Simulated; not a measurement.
# Sr3Pb: the cost of one run

Computed with an electronic-structure code (DFT PBE, scalar-relativistic, plane waves, PAW, unless a step's input says otherwise).

1 further run of the same task is left out (it didn't finish).

### 1 The structure to begin with

The structure is trigonal, space group R-3 (No. 148). The conventional cell has a = 7.420 Å, b = 7.420 Å, c = 20.667 Å, α = 90.00°, β = 90.00°, γ = 120.00°. Sr (site symmetry 1) is surrounded by 2 Pb at 3.00 Å. Pb (site symmetry 3) has 6 Sr at 3.00 Å as nearest neighbours.

As a file:

```cif
data_structure
_symmetry_space_group_name_H-M 'R-3:H'
_symmetry_Int_Tables_number 148
_cell_length_a 7.4204
_cell_length_b 7.4204
_cell_length_c 20.6666
_cell_angle_alpha 90.000
_cell_angle_beta 90.000
_cell_angle_gamma 120.000
_cell_volume 985.51
loop_
_atom_site_label
_atom_site_type_symbol
_atom_site_symmetry_multiplicity
_atom_site_Wyckoff_symbol
_atom_site_fract_x
_atom_site_fract_y
_atom_site_fract_z
_atom_site_occupancy
Sr1 Sr 18 f 0.99997 0.33333 0.25133 1
Pb1 Pb 6 c 0.66667 0.33333 0.00003 1
```

(A quick probe on a coarse mesh, which set the mesh and smearing, is not shown.)

### 3 Coarse relaxation

input.yaml

```yaml
crystal:
  lattice:
    - [3.7102234699, 2.1420985191, 6.8888719757]
    - [-3.7102234699, 2.1420985191, 6.8888719757]
    - [0.0, -4.2841970382, 6.8888719757]
  atoms:
    - { symbol: Sr, position: [0.082, 0.4153, 0.7487] }
    - { symbol: Sr, position: [0.7487, 0.082, 0.4153] }
    - { symbol: Sr, position: [0.4153, 0.7487, 0.082] }
    - { symbol: Sr, position: [0.918, 0.5847, 0.2513] }
    - { symbol: Sr, position: [0.2513, 0.918, 0.5847] }
    - { symbol: Sr, position: [0.5847, 0.2513, 0.918] }
    - { symbol: Pb, position: [0.3333, 0.3333, 0.3333] }
    - { symbol: Pb, position: [0.6667, 0.6667, 0.6667] }
basis:
  ecutwfc: 420
kpoints:
  mp_grid: { grid: [3, 3, 3] }
hamiltonian:
  xc: pbe
scf:
  occupations: { method: gaussian, width: 0.1 }
  lower_state_search: "off"
output:
  forces: true
  stress: true
  eigenvalues: true
relax:
  adjacent_minimum: "off"
  f_tol: 0.04
  max_steps: 70
  cell: { stress_tol: 0.4 }
```

The run is started by

```console
$ dft run input.yaml --threads 1 --pin off --max-ram 2560MiB --backend cpu --events-out ev --progress --plain --runs-dir out
```

Q: Estimate wall time and peak memory on 1 thread of Arm Neoverse V2, shared host.

About 81 s, with a peak of 0.6 GiB.
